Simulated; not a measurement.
# LiB4Pt: from a guess to a relaxed structure, part 2 of 2

Where does this trial cell of LiB4Pt go when cell and atoms are let free?

DFT PBE, scalar-relativistic, plane waves, PAW. The steps go on from the part before.

### 4 Final relaxation

The end of the coarse run is made exact in the group found at a tolerance of 0.06 Å and reduced to its primitive cell.

File input.yaml:

```yaml
crystal:
  lattice:
    - [3.034174378, 0.0, 0.0]
    - [-1.517087189, 2.6276720909, 0.0]
    - [0.0, 0.0, 7.0164063607]
  atoms:
    - { symbol: Li, position: [0.0, 0.0, 0.0] }
    - { symbol: B, position: [0.3333333333, 0.6666666667, 0.7468170595] }
    - { symbol: B, position: [0.6666666667, 0.3333333333, 0.7468170595] }
    - { symbol: B, position: [0.6666666667, 0.3333333333, 0.2531829405] }
    - { symbol: B, position: [0.3333333333, 0.6666666667, 0.2531829405] }
    - { symbol: Pt, position: [0.0, 0.0, 0.5] }
basis:
  ecutwfc: 420
kpoints:
  mp_grid: { grid: [15, 15, 6] }
hamiltonian:
  xc: pbe
scf:
  occupations: { method: gaussian, width: 0.1 }
output:
  forces: true
  stress: true
  eigenvalues: true
relax:
  adjacent_minimum: "off"
  f_tol: 0.01
  max_steps: 80
  cell: { stress_tol: 0.05 }
```

Command:

```bash
> dft run input.yaml --threads 1 --pin off --max-ram 2048MiB --backend cpu --events-out ev --progress --plain --runs-dir out
```

The program printed:

```text
Warning: RAYON_NUM_THREADS=1 ignored (pool sized by the plan → 1); use --threads N
Engine: dft, x86_64-unknown-linux-gnu
Pseudopotentials: kind: paw
Pseudopotential: Li, paw, valence charge 3, recommended cutoff 420 eV (normal), Li.paw
Pseudopotential: B, paw, valence charge 3, recommended cutoff 420 eV (normal), B.paw
Pseudopotential: Pt, paw, valence charge 18, recommended cutoff 420 eV (normal), Pt.paw
Functional definition: PBE
  parameter kappa = 0.804
  parameter beta = 0.06672455060314922
  exchange = pbe_x(kappa = kappa, mu = beta*pi^2/3)
  correlation = pbe_c(beta = beta)
Crystal: 6 atoms, lattice volume = 55.941 Å³
Basis set: ecut = 420 eV, 1079 PW (Γ), exchange–correlation on 48×48×96 points (8 copies of the dense FFT grid, shifted against one another)
Bands: 23, of which v1, the nominal top of the filled ones, is band 17 counted from 1 (16 counted from 0)
Symmetry: 24 space group operations
Space group: P6/mmm (ITA 191), of the structure as read, at distance tolerance 3.8e-5 Å
k-points: 108 of 1350
Non-local potential: Li, projectors of the file, l = 0: 3, l = 1: 2, l = 2: 1
Non-local potential: B, projectors of the file, l = 0: 2, l = 1: 2, l = 2: 1
Non-local potential: Pt, projectors of the file, l = 0: 3, l = 1: 2, l = 2: 2, l = 3: 1
PAW form: soft (Blöchl's): semilocal exchange-correlation on the pseudo side does not see the compensation charge
PAW one-centre angular grid: Li, 110 points (default); XC on 64 Gauss nodes
PAW one-centre angular grid: B, 110 points (default); XC on 64 Gauss nodes
PAW one-centre angular grid: Pt, 590 points (default); XC on 64 Gauss nodes
Initial density: superposition of atomic densities (neutral atoms: chi_scale 0, normalization atom), corrected by the library's trained network
Initial wavefunctions: pseudopotential atomic-orbital guess
Functional: x = pbe(κ = 0.804, μ = 0.2195149727645171), c = pbe(β = 0.06672455060314922)
SCF iter   1: F=—  HF=-13350.623980 eV  |F-HF|=—  |Δ(HF+E_count)|=         —  Δρ=1.23e-2  dr2=2.48e-1  ethr=1.77e-3  ⟨swp⟩=6.1  Hψ=11396  notcnv=0  defer=33
preconditioner: auto → Kerker (q_TF=auto, 2.499 Å⁻¹)  [metal: Δε(μ)=0.012 eV  Ē_g=9.990 eV  σ=0.100 eV  W_gap=0.07  n_scr=10 (ndim 8)  ℏωp=23.8 eV  f_vac=0.000  D(μ)=2.27/eV (n_scr^D=24)]
SCF iter   2: F=—  HF=-13350.605876 eV  |F-HF|=—  |Δ(HF+E_count)|=   1.81e-2  Δρ=6.46e-3  dr2=1.04e-1  ethr=7.51e-4  ⟨swp⟩=1.0  Hψ=3348  notcnv=0  defer=33
SCF iter   3: F=—  HF=-13350.592856 eV  |F-HF|=—  |Δ(HF+E_count)|=   1.30e-2  Δρ=1.46e-3  dr2=7.09e-3  ethr=3.14e-4  ⟨swp⟩=1.1  Hψ=2331  notcnv=0  defer=33
SCF iter   4: F=—  HF=-13350.591497 eV  |F-HF|=—  |Δ(HF+E_count)|=   1.36e-3  Δρ=4.42e-4  dr2=4.05e-4  ethr=2.15e-5  ⟨swp⟩=2.0  Hψ=2794  notcnv=0  defer=33
SCF iter   5: F=—  HF=-13350.591412 eV  |F-HF|=—  |Δ(HF+E_count)|=   8.56e-5  Δρ=1.19e-4  dr2=1.70e-5  ethr=1.23e-6  ⟨swp⟩=2.0  Hψ=2929  notcnv=0  defer=33
SCF iter   6: F=—  HF=-13350.591412 eV  |F-HF|=—  |Δ(HF+E_count)|=   9.09e-8  Δρ=2.93e-5  dr2=6.06e-7  ethr=5.14e-8  ⟨swp⟩=2.4  Hψ=3633  notcnv=0  defer=45
SCF iter   7: F=-13350.591412 eV  HF=-13350.591412 eV  |F-HF|=3.38e-10  |Δ(HF+E_count)|=   4.18e-8  Δρ=5.97e-6  dr2=2.03e-8  ethr=3.03e-10  ⟨swp⟩=8.4  Hψ=10426  notcnv=0
SCF 1 converged in 7 iterations: F = -13350.591412 eV  dr2 = 2.03e-8
relax step   1: F+E_penalty+E_count = -13350.59141163 eV  Δ(F+E_penalty+E_count) = +0.000e0 eV  max|allowed force component| = 6.568e-2 eV/Å  Δτ_max = 0.0000 Å  P = -0.090 GPa  Ω = 55.941 Å³  (7 SCF iters, dr2 threshold 1.00e-7 eV, accepted)
Crystal: 6 atoms, lattice volume = 55.741 Å³
Initial density: handed on by an earlier stage of this run
Initial wavefunctions: those handed on with the density
iter 1 solved again at ethr=4.94e-5 eV; its pass at ethr=3.10e-3 eV (dr2=1.63e-2 eV) is discarded
SCF iter   1: F=—  HF=-13350.596750 eV  |F-HF|=—  |Δ(HF+E_count)|=         —  Δρ=2.69e-3  dr2=1.64e-2  ethr=4.94e-5  ⟨swp⟩=1.0  Hψ=10875  notcnv=0
preconditioner: auto → Kerker (q_TF=auto, 2.500 Å⁻¹)  [metal: Δε(μ)=0.030 eV  Ē_g=9.900 eV  σ=0.100 eV  W_gap=0.17  n_scr=10 (ndim 8)  ℏωp=23.9 eV  f_vac=0.000  D(μ)=2.09/eV (n_scr^D=22)]
SCF iter   2: F=—  HF=-13350.595228 eV  |F-HF|=—  |Δ(HF+E_count)|=   1.52e-3  Δρ=1.61e-3  dr2=7.48e-3  ethr=4.94e-5  ⟨swp⟩=1.0  Hψ=2484  notcnv=0
SCF iter   3: F=—  HF=-13350.593976 eV  |F-HF|=—  |Δ(HF+E_count)|=   1.25e-3  Δρ=3.24e-4  dr2=1.84e-4  ethr=2.27e-5  ⟨swp⟩=1.6  Hψ=2591  notcnv=0
SCF iter   4: F=—  HF=-13350.593936 eV  |F-HF|=—  |Δ(HF+E_count)|=   4.04e-5  Δρ=8.80e-5  dr2=1.49e-5  ethr=5.58e-7  ⟨swp⟩=1.7  Hψ=2822  notcnv=0
SCF iter   5: F=—  HF=-13350.593933 eV  |F-HF|=—  |Δ(HF+E_count)|=   2.51e-6  Δρ=2.70e-5  dr2=6.29e-7  ethr=4.51e-8  ⟨swp⟩=1.9  Hψ=2773  notcnv=0
SCF iter   6: F=-13350.593933 eV  HF=-13350.593933 eV  |F-HF|=1.45e-8  |Δ(HF+E_count)|=   1.05e-8  Δρ=8.16e-6  dr2=5.21e-8  ethr=8.17e-10  ⟨swp⟩=5.0  Hψ=9945  notcnv=0
SCF 2 converged in 6 iterations: F = -13350.593933 eV  dr2 = 5.21e-8
relax step   2: F+E_penalty+E_count = -13350.59393336 eV  Δ(F+E_penalty+E_count) = -2.522e-3 eV  max|allowed force component| = 1.545e-2 eV/Å  Δτ_max = 0.0140 Å  P = -0.228 GPa  Ω = 55.741 Å³  energy of the carried Pulay correction = +2.416e-4 eV  (6 SCF iters, dr2 threshold 2.70e-7 eV, accepted)
Crystal: 6 atoms, lattice volume = 55.610 Å³
iter 1 solved again at ethr=9.59e-6 eV; its pass at ethr=3.10e-3 eV (dr2=3.16e-3 eV) is discarded
SCF iter   1: F=—  HF=-13350.594883 eV  |F-HF|=—  |Δ(HF+E_count)|=         —  Δρ=1.18e-3  dr2=3.19e-3  ethr=9.59e-6  ⟨swp⟩=1.4  Hψ=10406  notcnv=0
preconditioner: auto → Kerker (q_TF=auto, 2.501 Å⁻¹)  [metal: Δε(μ)=0.026 eV  Ē_g=9.911 eV  σ=0.100 eV  W_gap=0.15  n_scr=10 (ndim 8)  ℏωp=23.9 eV  f_vac=0.000  D(μ)=2.09/eV (n_scr^D=22)]
SCF iter   2: F=—  HF=-13350.594623 eV  |F-HF|=—  |Δ(HF+E_count)|=   2.60e-4  Δρ=7.09e-4  dr2=1.39e-3  ethr=9.59e-6  ⟨swp⟩=1.0  Hψ=2484  notcnv=0
SCF iter   3: F=—  HF=-13350.594412 eV  |F-HF|=—  |Δ(HF+E_count)|=   2.11e-4  Δρ=1.24e-4  dr2=2.88e-5  ethr=4.21e-6  ⟨swp⟩=1.4  Hψ=2527  notcnv=0
SCF iter   4: F=—  HF=-13350.594402 eV  |F-HF|=—  |Δ(HF+E_count)|=   1.02e-5  Δρ=3.96e-5  dr2=2.64e-6  ethr=8.74e-8  ⟨swp⟩=2.1  Hψ=3175  notcnv=0
iter 5 did not close the SCF: its close was put off for the readings that it lacked (scf_convergence_deferred on its scf_iter line)
SCF iter   5: F=-13350.594401 eV  HF=-13350.594401 eV  |F-HF|=8.62e-8  |Δ(HF+E_count)|=   4.91e-7  Δρ=1.32e-5  dr2=1.65e-7  ethr=8.01e-9  ⟨swp⟩=1.3  Hψ=2531  notcnv=0
SCF iter   6: F=-13350.594401 eV  HF=-13350.594401 eV  |F-HF|=6.76e-9  |Δ(HF+E_count)|=   2.57e-8  Δρ=4.37e-6  dr2=1.69e-8  ethr=5.00e-10  ⟨swp⟩=2.2  Hψ=8585  notcnv=0
the search or the solves at the SCF's close seem to have found levels that the self-consistency loop had missed (the run counts 1). By its estimate they hold under 1e-12 electrons; where the run keeps them, the occupations were computed again with them
SCF 3 converged in 6 iterations: F = -13350.594401 eV  dr2 = 1.69e-8
relax step   3: F+E_penalty+E_count = -13350.59440141 eV  Δ(F+E_penalty+E_count) = -4.681e-4 eV  max|allowed force component| = 4.123e-4 eV/Å  Δτ_max = 0.0053 Å  P = +0.025 GPa  Ω = 55.610 Å³  energy of the carried Pulay correction = +4.007e-4 eV  (6 SCF iters, dr2 threshold 3.54e-7 eV, accepted)
Initial wavefunctions: pseudopotential atomic-orbital guess (no wavefunctions were taken with the density)
iter 1 solved again at ethr=7.70e-8 eV; its pass at ethr=3.10e-3 eV (dr2=2.54e-5 eV) is discarded
SCF iter   1: F=—  HF=-13350.593995 eV  |F-HF|=—  |Δ(HF+E_count)|=         —  Δρ=1.68e-5  dr2=3.58e-8  ethr=7.70e-8  ⟨swp⟩=3.2  Hψ=17168  notcnv=0
preconditioner: auto → Kerker (q_TF=auto, 2.501 Å⁻¹)  [metal: Δε(μ)=0.025 eV  Ē_g=9.917 eV  σ=0.100 eV  W_gap=0.14  n_scr=10 (ndim 8)  ℏωp=23.9 eV  f_vac=0.000  D(μ)=2.10/eV (n_scr^D=22)]
SCF iter   2: F=—  HF=-13350.593993 eV  |F-HF|=—  |Δ(HF+E_count)|=   1.98e-6  Δρ=9.25e-6  dr2=1.46e-8  ethr=1.09e-10  ⟨swp⟩=2.0  Hψ=3870  notcnv=0
SCF iter   3: F=—  HF=-13350.593993 eV  |F-HF|=—  |Δ(HF+E_count)|=   2.50e-8  Δρ=1.03e-6  dr2=1.25e-9  ethr=4.41e-11  ⟨swp⟩=2.0  Hψ=3663  notcnv=0
SCF iter   4: F=—  HF=-13350.593993 eV  |F-HF|=—  |Δ(HF+E_count)|=  1.82e-12  Δρ=3.68e-7  dr2=2.32e-10  ethr=3.79e-12  ⟨swp⟩=1.8  Hψ=3444  notcnv=0
iter 5 did not close the SCF: its close was put off for the readings that it lacked (scf_convergence_deferred on its scf_iter line)
SCF iter   5: F=-13350.593993 eV  HF=-13350.593993 eV  |F-HF|=9.09e-12  |Δ(HF+E_count)|=  3.27e-11  Δρ=1.07e-7  dr2=2.09e-11  ethr=1.00e-12  ⟨swp⟩=2.1  Hψ=3110  notcnv=0
SCF iter   6: F=-13350.593993 eV  HF=-13350.593993 eV  |F-HF|=1.82e-12  |Δ(HF+E_count)|=  7.28e-12  Δρ=3.26e-8  dr2=1.97e-12  ethr=1.00e-12  ⟨swp⟩=2.2  Hψ=7331  notcnv=0
SCF 4 converged in 6 iterations: F = -13350.593993 eV  dr2 = 1.97e-12
relax step   4: F+E_penalty+E_count = -13350.59399330 eV  Δ(F+E_penalty+E_count) = +4.081e-4 eV  max|allowed force component| = 3.777e-4 eV/Å  Δτ_max = 0.0000 Å  P = +0.017 GPa  Ω = 55.610 Å³  stress off target by 1.98e-2 GPa  SCF on the basis re-selected at this cell (its energy is not comparable with the rows above)  (6 SCF iters)
basis re-selected at this cell: Δ(F+E_penalty+E_count) = +4.081e-4 eV, ΔP = -0.008 GPa vs the last step (what re-selecting the basis moved, of the pressure what is left beyond the Pulay correction that the steps carried, after the strain that the cell walked since its last selection, with what the two solves' SCF thresholds leave and, on support functions, any second-order correction that the steps lacked; it is no measure of the basis error at this ecutwfc). This SCF's stress stands 1.98e-2 GPa from its target on what of the cell is left free (relax.cell.stress_tol is 5.00e-2 GPa) and its largest allowed force component is 3.78e-4 eV/Å (relax.f_tol is 1.00e-2 eV/Å): within both
SCF converged after 6 iterations
Free energy (F): -13350.593993 eV
Harris-Foulkes:  -13350.593993 eV  (|F-HF|=1.82e-12)
Internal energy: -13350.583495 eV  (E = F + TS)
E sigma→0 (E₀):  -13350.588744 eV
Entropy (-TS):   -0.010499 eV (-1.750 meV/atom)
Fermi energy:    11.866572 eV
--- Per-component energies (eV) ---
  E_band       = -329.368276
  E_kinetic    = 849.938243
  E_local      = -3431.552305  (includes V_loc(G=0)·N_el)
  E_nonlocal   = 215.308814
  E_hartree    = 1408.433819
  E_xc         = -400.252806
  E_vxc        = -468.242204  (∫ρ·V_xc dr)
  E_paw        = -9789.490424  (= ΣΔE_a)
  E_vpaw       = -311.688702  (= ΣTr[D̂ρ^β])
  E_aug_tail   = 0.000167  (compensation charges beyond the density's cutoff)
  E_ewald      = -2202.969003
  E_smearing   = -0.010499  (= −TS)
  E_closure    = 0.000000  (closes the sum)
  Σ components = -13350.593993   (vs F -13350.593993, Δ=0.00e0)
--- Forces (eV/Å), atoms counted from 1 ---
  atom   1  Li     0.00000000     0.00000000     0.00000000
  atom   2  B     -0.00000000     0.00000000     0.00037774
  atom   3  B      0.00000000    -0.00000000     0.00037774
  atom   4  B      0.00000000    -0.00000000    -0.00037774
  atom   5  B      0.00000000     0.00000000    -0.00037774
  atom   6  Pt    -0.00000000     0.00000000     0.00000000
  max |Σ_I F_I| component: 1.11e-16 eV/Å
--- Stress (GPa, compression-positive) ---
        0.019797      -0.000000       0.000000
       -0.000000       0.019797      -0.000000
        0.000000      -0.000000       0.012865
  P = ⅓ Tr σ = 0.0175 GPa (0.175 kbar)
--- Band table (eV; the first three rows and the last of 108) ---
  k-point 0: bands = ["-87.0125", "-41.3931", "-41.1522", "-41.1522", "-33.5050", "-1.3728", "0.3392", "4.1613", "7.5108", "7.5108", "7.8669", "8.7345", "8.7345", "8.8663", "12.1691", "12.1691", "13.0003", "13.0003", "16.7333", "18.2446", "18.2446", "18.7950", "20.5649"]
  k-point 1: bands = ["-87.0125", "-41.3931", "-41.1522", "-41.1522", "-33.5050", "-1.3535", "0.2827", "4.2851", "7.5116", "7.5116", "7.7621", "8.7340", "8.7340", "8.8087", "12.1453", "12.1453", "13.0275", "13.0275", "17.0776", "18.3144", "18.3144", "18.7964", "20.4122"]
  k-point 2: bands = ["-87.0125", "-41.3931", "-41.1522", "-41.1522", "-33.5050", "-1.3120", "0.1710", "4.5530", "7.5069", "7.5132", "7.5132", "8.7232", "8.7330", "8.7330", "12.1018", "12.1018", "13.0783", "13.0783", "18.0105", "18.4835", "18.4835", "18.7994", "20.0903"]
  k-point 107: bands = ["-87.0060", "-41.3723", "-41.2491", "-41.2491", "-33.4878", "3.4690", "3.4690", "4.1272", "4.1272", "4.7830", "6.3920", "8.5568", "8.5568", "8.8243", "8.8243", "10.3476", "14.0200", "14.0200", "14.8434", "14.8434", "15.9247", "20.3024", "21.8594"]
--- Relaxed structure (3 steps of the walk, 3 accepted, 1 SCFs on fresh bases) ---
  F+E_penalty+E_count = -13350.59399330 eV   max|allowed force component| = 3.777e-4 eV/Å   (the final SCF, on the basis selected at the relaxed cell)
  cell:  # Å, volume = 55.6102 Å³
    - [3.0297058630220106, -1.8462576122096174e-34, 7.38503044883847e-34]
    - [-1.5148529315110053, 2.623802243371718, -3.692515224419235e-34]
    - [1.8255350810849178e-33, -4.4166171316570605e-34, 6.995565659762584]
  atoms:
    - { symbol: Li, position: [2.6186663059435728e-34, -9.161768847945858e-35, -8.24127236839867e-20] }
    - { symbol: B, position: [0.3333333333333333, 0.6666666666666666, 0.7495588998995737] }
    - { symbol: B, position: [0.6666666666666666, 0.3333333333333333, 0.7495588998995737] }
    - { symbol: B, position: [0.6666666666666666, 0.3333333333333333, 0.2504411001004264] }
    - { symbol: B, position: [0.3333333333333333, 0.6666666666666666, 0.2504411001004264] }
    - { symbol: Pt, position: [1.293577461478455e-34, 3.053922949315302e-36, 0.5000000000000001] }
```

Wall time 35 s (1 thread of Intel Xeon Platinum 8259CL at 2.50GHz (Skylake/Cascade Lake), shared host); peak memory 0.57 GiB.

The steps of the relaxation:

| step | energy from step 1 (eV/cell) | largest force component (eV/Å) | pressure (GPa) | volume (Å³) |
| --- | --- | --- | --- | --- |
| 1 | 0.0000 | 0.0657 | -0.09 | 55.94 |
| 2 | -0.0025 | 0.0155 | -0.23 | 55.74 |
| 3 | -0.0030 | 0.0004 | 0.03 | 55.61 |
| 4 | -0.0026 | 0.0004 | 0.02 | 55.61 |

Step 1 is the start. Step 4 repeats the geometry before it on a plane-wave basis chosen anew for that cell, so its energy need not be comparable with the rows above.

|  | before | after | change |
| --- | --- | --- | --- |
| a (Å) | 3.034 | 3.030 | -0.1 % |
| b (Å) | 3.034 | 3.030 | -0.1 % |
| c (Å) | 7.016 | 6.996 | -0.3 % |
| volume (Å³/atom) | 9.32 | 9.27 | -0.6 % |
| shortest distance (Å) | 1.752 | 1.749 | -0.1 % |
| space group (0.01 Å) | P6/mmm | P6/mmm | same |

The run keeps the 24 symmetry operations of the start, so it could not have lowered the symmetry.

### 5 A further run, with the input changed

File input.yaml:

```yaml
crystal:
  lattice:
    - [2.1207941, 0.0, 0.0]
    - [-1.06039705, 1.83666157, 0.0]
    - [0.0, 0.0, 4.89689596]
  atoms:
    - { symbol: Li, position: [0.0, 0.0, 0.0] }
    - { symbol: B, position: [0.3333333333, 0.6666666667, 0.7495588999] }
    - { symbol: B, position: [0.6666666667, 0.3333333333, 0.7495588999] }
    - { symbol: B, position: [0.6666666667, 0.3333333333, 0.2504411001] }
    - { symbol: B, position: [0.3333333333, 0.6666666667, 0.2504411001] }
    - { symbol: Pt, position: [0.0, 0.0, 0.5] }
basis:
  ecutwfc: 420
kpoints:
  mp_grid: { grid: [15, 15, 6] }
hamiltonian:
  xc: pbe
scf:
  occupations: { method: gaussian, width: 0.1 }
  max_iter: 75
output:
  forces: true
  eigenvalues: true
  stress: true
```

Command:

```bash
> dft run input.yaml --threads 1 --pin off --max-ram 2048MiB --backend cpu --events-out ev --progress --plain --runs-dir out
```

The program printed, cut to the lines that bear on the results:

```text
Warning: RAYON_NUM_THREADS=1 ignored (pool sized by the plan → 1); use --threads N
[...]
[... 5 set-up lines as earlier in the session ...]
[...]
Crystal: 6 atoms, lattice volume = 19.074 Å³
[...]
  atom   3  B      0.00000000    -0.00000000    21.91100088
  atom   4  B      0.00000000    -0.00000000   -21.91100088
  atom   5  B     -0.00000000     0.00000000   -21.91100088
  atom   6  Pt     0.00000000     0.00000000     0.00000000
[...]
--- Stress (GPa, compression-positive) ---
     1763.197984       0.000000       0.000000
        0.000000    1763.197984       0.000000
        0.000000       0.000000    1300.254634
  P = ⅓ Tr σ = 1608.8835 GPa (16088.835 kbar)
--- Band table (eV; the first three rows and the last of 108) ---
[... band rows left out ...]
[...]
```

It took 11 s on 1 thread of Intel Xeon Platinum 8259CL at 2.50GHz (Skylake/Cascade Lake), shared host; peak memory 0.46 GiB.

### 6 Checking the result

This run ends as converged. It gives a pressure of 1609 GPa and a largest force of 21.9 eV/Å, far from the sound run.

All distances are much too short, so cores begin to overlap. The shortest distance in the input is 1.22 Å, between atoms 2 (B) and 3 (B).

What to do: restore the intended size.

```
    run     ending   energy change  pressure (GPa)  gap (eV)  force (eV/Å)  cycles  time
 step 4  converged               0             0.0      0.00          0.00       -  35 s
altered  converged  +12.68 eV/atom          1608.9      0.00         21.91      10  11 s
```

Changing the structure moves the energy by +12.68 eV/atom, and the pressure goes from 0.0 to 1608.9 GPa and the largest force goes from 0.00 to 21.91 eV/Å.

### 7 What came out

What follows sums up all 2 parts. Changes of volume or cell count from the first structure of part 1.

```
                              quantity                                                                       value
symmetry at the end (tolerance 0.05 Å)                                                space group P6/mmm (No. 191)
                     conventional cell  a = 3.030 Å, b = 3.030 Å, c = 6.996 Å, α = 90.00°, β = 90.00°, γ = 120.00°
                                volume                                                                9.27 Å³/atom
              energy over the elements                                                               +0.13 eV/atom
                       gap on the mesh                                                                none (metal)
```

**Reading.** The space group P6/mmm (No. 191) is kept, and the volume per atom grows by 6.9 % from the first guess. The formation energy is positive, so the separate elements lie lower. No finished test with a distortion of lower symmetry is shown, so the end may be a saddle point. The runs treat Pt without spin-orbit coupling.
